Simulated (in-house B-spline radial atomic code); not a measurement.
# Gd⁴⁺: excited configurations

How much energy does it take to promote electrons of Gd⁴⁺ to other shells? Each configuration is solved by itself and compared with the reference.

Method: non-relativistic Hartree-Fock, spin-polarised, average of configuration, point nucleus, basis-set limit. Code: in-house B-spline radial atomic code version 1.

### Step 1. The system

```
element       : gadolinium (Z = 64)
charge        : +4
electrons     : 60
configuration : [Xe] 4f6
Hamiltonian   : non-relativistic
nucleus       : point
```

Outer shells as boxes (Hund's rule):

[Xe] 4f6
```
[Xe] core
4f [↑ ][↑ ][↑ ][↑ ][↑ ][↑ ][  ]
```

Where spins are not typed, each open shell is filled with up spins first.

Settings, as recorded:

```ini
Z = 64
electrons = 60.0
configuration = [Xe] 4f6
hamiltonian = nr
method = hf
spin_polarised = True
```

This reference run was done before. Its total energy is -10817.608693 hartree, and its levels are (the highest eight at most):

| orbital | occupation | energy (eV) | <r> (bohr) |
| --- | --- | --- | --- |
| 4p down | 3 | -339.38 | 0.5987 |
| 4d up | 5 | -227.24 | 0.6325 |
| 4d down | 5 | -211.12 | 0.6349 |
| 5s up | 1 | -96.946 | 1.375 |
| 5s down | 1 | -94.029 | 1.398 |
| 4f up | 6 | -74.601 | 0.7492 |
| 5p up | 3 | -73.627 | 1.501 |
| 5p down | 3 | -71.206 | 1.532 |

### Step 2. Run with [Xe] 4f5 5d1

Settings, as recorded:

```ini
Z = 64
electrons = 60.0
configuration = [Xe] 4f5 5d1
hamiltonian = nr
method = hf
spin_polarised = True
```

Main fields of the result record, rounded:

```text
status: converged
scf [iteration, energy, orbital gradient]:
  - [1, -10777.7244949, 0.857]
  - [2, -10801.0342942, 0.831]
  - [3, -10815.5189564, 0.233]
  - [4, -10816.6219808, 0.0855]
  - [5, -10816.7095936, 0.0276]
  - [6, -10816.7248462, 0.00739]
  - [7, -10816.7257164, 0.00141]
  - [8, -10816.7257477, 0.000254]
  - [9, -10816.7257488, 1.7e-05]
  - [10, -10816.7257488, 2.67e-06]
  - [11, -10816.7257488, 2.77e-07]
energy [hartree]: {"total": -10816.7257488, "kinetic": 10816.7257095, "nuclear": -25548.1505129, "coulomb": 4147.8060727, "exact_exchange": -233.107018056}
orbitals [hartree, bohr; first row names the columns]:
  - ["name", "occ", "eps", "<r>"]
  - ["1s up", 1.0, -1749.4436, 0.023701]
  - ["1s down", 1.0, -1749.444, 0.023701]
  - ["2s up", 1.0, -284.81883, 0.10083]
  - ["2s down", 1.0, -284.80826, 0.10083]
  - ["2p up", 3.0, -270.58067, 0.085649]
  - ["2p down", 3.0, -270.5727, 0.085644]
  - ["3s up", 1.0, -66.453063, 0.25973]
  - ["3s down", 1.0, -66.279735, 0.25933]
  - ["3p up", 3.0, -60.067203, 0.24991]
  - ["3p down", 3.0, -59.886288, 0.2494]
  - ["3d up", 5.0, -48.311572, 0.22223]
  - ["3d down", 5.0, -48.125799, 0.22147]
  - ["4s up", 1.0, -15.858456, 0.5821]
  - ["4s down", 1.0, -15.498828, 0.58241]
  - ["4p up", 3.0, -13.282341, 0.59538]
  - ["4p down", 3.0, -12.885304, 0.59601]
  - ["4d up", 5.0, -8.6709318, 0.62735]
  - ["4d down", 5.0, -8.1557182, 0.62976]
  - ["5s up", 1.0, -3.7408546, 1.3536]
  - ["5s down", 1.0, -3.6074693, 1.3662]
  - ["5p up", 3.0, -2.8735357, 1.472]
  - ["5p down", 3.0, -2.7388111, 1.4905]
  - ["4f up", 5.0, -3.0787621, 0.72577]
  - ["5d up", 1.0, -1.699048, 1.8562]
sum_r [bohr^k]: {"-1": 399.1899, "1": 33.11528, "2": 34.97549}
energy_minus_base [hartree]: 0.882944545
```

It took 0.24 s on 1 thread, shared host.

energy_minus_base is the energy less that of the reference run.

Radial density 4πr²n(r) and radial functions P(r) = rR(r):

| r (bohr) | 4πr²n | 4f up | 5d up |
| --- | --- | --- | --- |
| 0.00210 | 7.905 | 0.0000 | 0.0000 |
| 0.00320 | 15.95 | 0.0000 | 0.0001 |
| 0.00489 | 30.02 | 0.0000 | 0.0002 |
| 0.00746 | 50.42 | 0.0000 | 0.0006 |
| 0.0114 | 71.87 | 0.0000 | 0.0020 |
| 0.0174 | 81.59 | 0.0002 | 0.0061 |
| 0.0266 | 75.15 | 0.0012 | 0.0181 |
| 0.0405 | 79.04 | 0.0051 | 0.0482 |
| 0.0619 | 106.4 | 0.0207 | 0.1117 |
| 0.0945 | 100.6 | 0.0735 | 0.2064 |
| 0.144 | 87.73 | 0.2179 | 0.2606 |
| 0.220 | 93.57 | 0.5189 | 0.1215 |
| 0.336 | 44.58 | 0.9332 | -0.2301 |
| 0.513 | 49.32 | 1.1919 | -0.3921 |
| 0.783 | 26.00 | 1.0256 | 0.0280 |
| 1.20 | 11.20 | 0.5641 | 0.6666 |
| 1.83 | 4.888 | 0.1848 | 0.8046 |
| 2.79 | 0.4827 | 0.0297 | 0.4251 |
| 4.26 | 0.009139 | 0.0016 | 0.0856 |
| 6.50 | 1.794e-05 | 0.0000 | 0.0042 |

On the record's full grid the radial density has clear maxima near r = 0.017, 0.076, 0.18, 0.51 bohr.

X-ray form factor of the spherical density:

| sinθ/λ (1/Å) | f (electrons) |
| --- | --- |
| 0 | 60.000 |
| 0.1 | 57.574 |
| 0.2 | 51.767 |
| 0.3 | 45.266 |
| 0.4 | 39.622 |
| 0.6 | 31.228 |
| 0.8 | 25.080 |
| 1 | 20.649 |
| 1.4 | 15.706 |
| 1.8 | 12.646 |
| 2.5 | 8.200 |
| 4 | 4.516 |
| 6 | 2.709 |

### Step 3. Run with [Kr] 4d10 4f6 5s2 5p5 6f1

Settings, as recorded:

```ini
Z = 64
electrons = 60.0
configuration = [Kr] 4d10 4f6 5s2 5p5 6f1
hamiltonian = nr
method = hf
spin_polarised = True
```

Results of the run:

```text
status: converged
scf [iteration, energy, orbital gradient]:
  - [1, -10773.2487475, 0.857]
  - [2, -10798.1773579, 1.01]
  - [3, -10814.2501704, 0.256]
  - [4, -10815.4165062, 0.0953]
  - [5, -10815.5069498, 0.0305]
  - [6, -10815.5211132, 0.00946]
  - [7, -10815.5223992, 0.0014]
  - [8, -10815.5224206, 0.000282]
  - [9, -10815.5224216, 1.82e-05]
  - [10, -10815.5224216, 1.68e-06]
  - [11, -10815.5224216, 1.4e-07]
energy [hartree]: {"total": -10815.5224216, "kinetic": 10815.5224244, "nuclear": -25543.6081362, "coulomb": 4146.16298101, "exact_exchange": -233.599690827}
orbitals [hartree, bohr; first row names the columns]:
  - ["name", "occ", "eps", "<r>"]
  - ["1s up", 1.0, -1749.5084, 0.023701]
  - ["1s down", 1.0, -1749.5027, 0.023701]
  - ["2s up", 1.0, -284.83089, 0.10083]
  - ["2s down", 1.0, -284.82126, 0.10082]
  - ["2p up", 3.0, -270.6026, 0.085642]
  - ["2p down", 3.0, -270.59312, 0.085637]
  - ["3s up", 1.0, -66.42018, 0.25975]
  - ["3s down", 1.0, -66.217712, 0.25929]
  - ["3p up", 3.0, -60.038928, 0.24993]
  - ["3p down", 3.0, -59.825118, 0.24937]
  - ["3d up", 5.0, -48.290707, 0.22229]
  - ["3d down", 5.0, -48.079003, 0.2214]
  - ["4s up", 1.0, -15.90624, 0.58413]
  - ["4s down", 1.0, -15.47461, 0.58435]
  - ["4p up", 3.0, -13.342717, 0.59802]
  - ["4p down", 3.0, -12.863851, 0.59928]
  - ["4d up", 5.0, -8.7636269, 0.63215]
  - ["4d down", 5.0, -8.1561669, 0.63384]
  - ["4f up", 6.0, -3.1507346, 0.74372]
  - ["5s up", 1.0, -3.939044, 1.3559]
  - ["5s down", 1.0, -3.6827635, 1.3783]
  - ["5p up", 3.0, -3.0637739, 1.4699]
  - ["5p down", 2.0, -2.9026526, 1.5019]
  - ["6f up", 1.0, -0.50780762, 6.1729]
sum_r [bohr^k]: {"-1": 399.1189, "1": 36.87142, "2": 72.93734}
energy_minus_base [hartree]: 2.08627176
```

It took 0.27 s on 1 thread, shared host.

### Step 4. Run with [Xe] 4f5 6f1

Settings, as recorded:

```ini
Z = 64
electrons = 60.0
configuration = [Xe] 4f5 6f1
hamiltonian = nr
method = hf
spin_polarised = True
```

Results of the run:

```text
status: converged
scf [iteration, energy, orbital gradient]:
  - [1, -10775.9243011, 0.857]
  - [2, -10801.1337199, 0.818]
  - [3, -10814.3992918, 0.236]
  - [4, -10815.4464336, 0.0929]
  - [5, -10815.5354927, 0.03]
  - [6, -10815.5502083, 0.00603]
  - [7, -10815.5507421, 0.0012]
  - [8, -10815.550762, 0.000219]
  - [9, -10815.5507627, 1.83e-05]
  - [10, -10815.5507627, 2.76e-06]
  - [11, -10815.5507627, 2.84e-07]
energy [hartree]: {"total": -10815.5507627, "kinetic": 10815.5507126, "nuclear": -25526.9839433, "coulomb": 4128.77458971, "exact_exchange": -232.892121783}
orbitals [hartree, bohr; first row names the columns]:
  - ["name", "occ", "eps", "<r>"]
  - ["1s up", 1.0, -1749.7772, 0.023701]
  - ["1s down", 1.0, -1749.7775, 0.023701]
  - ["2s up", 1.0, -285.151, 0.10083]
  - ["2s down", 1.0, -285.14508, 0.10083]
  - ["2p up", 3.0, -270.91316, 0.085648]
  - ["2p down", 3.0, -270.90976, 0.085644]
  - ["3s up", 1.0, -66.78006, 0.25972]
  - ["3s down", 1.0, -66.606864, 0.25932]
  - ["3p up", 3.0, -60.394604, 0.24989]
  - ["3p down", 3.0, -60.213884, 0.24939]
  - ["3d up", 5.0, -48.638134, 0.22223]
  - ["3d down", 5.0, -48.455, 0.22145]
  - ["4s up", 1.0, -16.180205, 0.58205]
  - ["4s down", 1.0, -15.823684, 0.58235]
  - ["4p up", 3.0, -13.603314, 0.59531]
  - ["4p down", 3.0, -13.210023, 0.59593]
  - ["4d up", 5.0, -8.9883271, 0.62725]
  - ["4d down", 5.0, -8.4795964, 0.62969]
  - ["5s up", 1.0, -4.0071542, 1.339]
  - ["5s down", 1.0, -3.9189706, 1.3549]
  - ["5p up", 3.0, -3.1148582, 1.4501]
  - ["5p down", 3.0, -3.0393075, 1.4706]
  - ["4f up", 5.0, -3.3976714, 0.72107]
  - ["6f up", 1.0, -0.51027985, 6.1309]
sum_r [bohr^k]: {"-1": 398.8591, "1": 37.2132, "2": 73.26713}
energy_minus_base [hartree]: 2.05793067
```

Wall time 0.24 s (1 thread, shared host).

### Step 5. Run with [Kr] 4d9 4f6 5s2 5p6 6f1

Settings, as recorded:

```ini
Z = 64
electrons = 60.0
configuration = [Kr] 4d9 4f6 5s2 5p6 6f1
hamiltonian = nr
method = hf
spin_polarised = True
```

Results of the run:

```text
status: converged
scf [iteration, energy, orbital gradient]:
  - [1, -10762.3147092, 0.883]
  - [2, -10792.3289297, 0.935]
  - [3, -10809.0974074, 0.276]
  - [4, -10810.4571402, 0.109]
  - [5, -10810.5754579, 0.0286]
  - [6, -10810.5938633, 0.00883]
  - [7, -10810.5950465, 0.00163]
  - [8, -10810.5950821, 0.000307]
  - [9, -10810.5950834, 2.38e-05]
  - [10, -10810.5950834, 3.7e-06]
  - [11, -10810.5950834, 3.07e-07]
energy [hartree]: {"total": -10810.5950834, "kinetic": 10810.59503, "nuclear": -25512.699005, "coulomb": 4124.06466195, "exact_exchange": -232.555770404}
orbitals [hartree, bohr; first row names the columns]:
  - ["name", "occ", "eps", "<r>"]
  - ["1s up", 1.0, -1750.0054, 0.023701]
  - ["1s down", 1.0, -1750.0043, 0.023701]
  - ["2s up", 1.0, -285.35653, 0.10082]
  - ["2s down", 1.0, -285.30431, 0.10081]
  - ["2p up", 3.0, -271.1292, 0.085639]
  - ["2p down", 3.0, -271.08117, 0.085627]
  - ["3s up", 1.0, -66.876821, 0.25972]
  - ["3s down", 1.0, -66.644862, 0.25914]
  - ["3p up", 3.0, -60.499829, 0.24989]
  - ["3p down", 3.0, -60.25686, 0.24918]
  - ["3d up", 5.0, -48.769262, 0.22221]
  - ["3d down", 5.0, -48.499075, 0.22156]
  - ["4s up", 1.0, -16.298289, 0.58158]
  - ["4s down", 1.0, -15.716106, 0.58234]
  - ["4p up", 3.0, -13.728613, 0.59464]
  - ["4p down", 3.0, -13.071197, 0.59614]
  - ["4d up", 5.0, -9.1360044, 0.62573]
  - ["4d down", 4.0, -8.4320407, 0.62955]
  - ["4f up", 6.0, -3.4818548, 0.71557]
  - ["5s up", 1.0, -4.0291767, 1.3341]
  - ["5s down", 1.0, -3.9083488, 1.3569]
  - ["5p up", 3.0, -3.1327338, 1.444]
  - ["5p down", 3.0, -3.030128, 1.4732]
  - ["6f up", 1.0, -0.51182308, 6.1053]
sum_r [bohr^k]: {"-1": 398.6359, "1": 37.222, "2": 72.98281}
energy_minus_base [hartree]: 7.01360993
```

It took 0.26 s on 1 thread, shared host.

### Step 6. [Kr] 4d9 4f6 5s2 5p6 5d1

Settings, as recorded:

```ini
Z = 64
electrons = 60.0
configuration = [Kr] 4d9 4f6 5s2 5p6 5d1
hamiltonian = nr
method = hf
spin_polarised = True
```

Results of the run:

```text
status: converged
scf [iteration, energy, orbital gradient]:
  - [1, -10764.234175, 0.89]
  - [2, -10792.0812449, 0.95]
  - [3, -10810.1915192, 0.273]
  - [4, -10811.6373653, 0.101]
  - [5, -10811.7567404, 0.0283]
  - [6, -10811.776512, 0.00956]
  - [7, -10811.7780311, 0.00162]
  - [8, -10811.7780724, 0.000317]
  - [9, -10811.7780742, 2.13e-05]
  - [10, -10811.7780742, 3.47e-06]
  - [11, -10811.7780742, 3.01e-07]
energy [hartree]: {"total": -10811.7780742, "kinetic": 10811.7780292, "nuclear": -25533.9139385, "coulomb": 4143.13062224, "exact_exchange": -232.772787166}
orbitals [hartree, bohr; first row names the columns]:
  - ["name", "occ", "eps", "<r>"]
  - ["1s up", 1.0, -1749.6711, 0.023701]
  - ["1s down", 1.0, -1749.6701, 0.023701]
  - ["2s up", 1.0, -285.02374, 0.10082]
  - ["2s down", 1.0, -284.96681, 0.10081]
  - ["2p up", 3.0, -270.79607, 0.08564]
  - ["2p down", 3.0, -270.74339, 0.085627]
  - ["3s up", 1.0, -66.549362, 0.25973]
  - ["3s down", 1.0, -66.317345, 0.25915]
  - ["3p up", 3.0, -60.171949, 0.2499]
  - ["3p down", 3.0, -59.928862, 0.24919]
  - ["3d up", 5.0, -48.442203, 0.22221]
  - ["3d down", 5.0, -48.169434, 0.22158]
  - ["4s up", 1.0, -15.975777, 0.58163]
  - ["4s down", 1.0, -15.390535, 0.5824]
  - ["4p up", 3.0, -13.406856, 0.5947]
  - ["4p down", 3.0, -12.745747, 0.59621]
  - ["4d up", 5.0, -8.8178029, 0.62583]
  - ["4d down", 4.0, -8.1074068, 0.62961]
  - ["4f up", 6.0, -3.1622307, 0.71974]
  - ["5s up", 1.0, -3.7622482, 1.3485]
  - ["5s down", 1.0, -3.595986, 1.3686]
  - ["5p up", 3.0, -2.8907471, 1.4656]
  - ["5p down", 3.0, -2.7290453, 1.4937]
  - ["5d up", 1.0, -1.708967, 1.8453]
sum_r [bohr^k]: {"-1": 398.9674, "1": 33.14067, "2": 34.98696}
energy_minus_base [hartree]: 5.83061917
```

Run time: 0.24 s. Hardware: 1 thread, shared host.

### Step 7. Energies above the reference

| net move | configuration | 2|M_S|+1 | energy above the reference (eV) | largest <r> (bohr) |
| --- | --- | --- | --- | --- |
| 4f → 5d | [Xe] 4f5 5d1 | 7 | 24.026 | 1.86 |
| 4f → 6f | [Xe] 4f5 6f1 | 7 | 55.999 | 6.13 |
| 5p → 6f | [Kr] 4d10 4f6 5s2 5p5 6f1 | 9 | 56.770 | 6.17 |
| 4d → 5d | [Kr] 4d9 4f6 5s2 5p6 5d1 | 9 | 158.66 | 1.85 |
| 4d → 6f | [Kr] 4d9 4f6 5s2 5p6 6f1 | 9 | 190.85 | 6.11 |

Quantum defects of the promoted electron, δ = n − ζ/√(−2ε) with ζ = 5 and ε its orbital energy in hartree:

| promotion | δ |
| --- | --- |
| 4f → 6f | 1.051 |
| 5p → 6f | 1.039 |
| 4d → 6f | 1.058 |

**Reading.** The lowest of them is 4f → 5d at 24.026 eV and the highest 4d → 6f at 190.85 eV. 2 of them lie more than 2 % above the ionisation threshold that Koopmans' theorem gives (71.206 eV), where such states can decay by emitting an electron. Two partly filled shells share a symmetry and can mix in the average, which may lower the energy, for: 4f → 6f; 5p → 6f; 4d → 6f. The reference has 2|M_S|+1 = 7; 3 of the configurations differ from it in spin. These are spherical averages at the typed spins, without correlation, not spectroscopic levels.
